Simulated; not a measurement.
# PNO: the cost of one run

Program: an electronic-structure code. Level of theory: DFT PBE, scalar-relativistic, plane waves, PAW. These are calculated values, not measurements.

1 further run of the same task is left out (set aside as unsound or not needed).

## Step 1: Starting point

The structure is trigonal, space group P3_2 (No. 145). Conventional cell: a = 4.784 Å, b = 4.784 Å, c = 5.281 Å, α = 90.00°, β = 90.00°, γ = 120.00°. Around P (site symmetry 1) lie 2 N at 1.57 Å and 2 O at 1.60 to 1.62 Å. Around N (site symmetry 1) lie 2 P at 1.57 Å. Around O (site symmetry 1) lie 2 P at 1.60 to 1.62 Å.

As a file:

```
CELL_PARAMETERS angstrom
4.78361 0.00000 0.00000
-2.39181 4.14273 0.00000
0.00000 0.00000 5.28121
ATOMIC_POSITIONS crystal
P 0.98591 0.46192 0.32818
P 0.53808 0.52399 0.99484
P 0.47601 0.01409 0.66151
N 0.38833 0.26058 0.78215
N 0.87225 0.61167 0.11549
N 0.73942 0.12775 0.44882
O 0.14648 0.72029 0.55634
O 0.27971 0.42619 0.22300
O 0.57381 0.85352 0.88967
```

This is candidate A: structure listed in a database for this formula (P3_2, No. 145).

(A quick probe on a coarse mesh, which set the mesh and smearing, is not shown.)

## Step 3: Full relaxation (candidate A)

File input.yaml:

```yaml
crystal:
  lattice:
    - [4.783611555, 0.0, 0.0]
    - [-2.3918057775, 4.1427291285, 0.0]
    - [0.0, 0.0, 5.281207]
  atoms:
    - { symbol: P, position: [0.985906, 0.461916, 0.328176] }
    - { symbol: P, position: [0.538084, 0.52399, 0.99484267] }
    - { symbol: P, position: [0.47601, 0.014094, 0.66150933] }
    - { symbol: "N", position: [0.388331, 0.260582, 0.782152] }
    - { symbol: "N", position: [0.872251, 0.611669, 0.11548533] }
    - { symbol: "N", position: [0.739418, 0.127749, 0.44881867] }
    - { symbol: O, position: [0.146478, 0.720287, 0.556338] }
    - { symbol: O, position: [0.279713, 0.426191, 0.22300467] }
    - { symbol: O, position: [0.573809, 0.853522, 0.88967133] }
basis:
  ecutwfc: 420
kpoints:
  mp_grid: { grid: [6, 6, 4] }
hamiltonian:
  xc: pbe
scf:
  occupations: { method: gaussian, width: 0.02 }
output:
  forces: true
  stress: true
  eigenvalues: true
relax:
  adjacent_minimum: "off"
  f_tol: 0.01
  max_steps: 80
  cell: { stress_tol: 0.05 }
```

Started as:

```console
$ dft run input.yaml --threads 1 --pin off --max-ram 2560MiB --backend cpu --events-out ev --progress --plain --runs-dir out
```

**Question.** How long does this run take on 1 thread of Arm Neoverse V2, shared host, and how much memory does it need?

About 75 s, with a peak of 0.36 GiB.
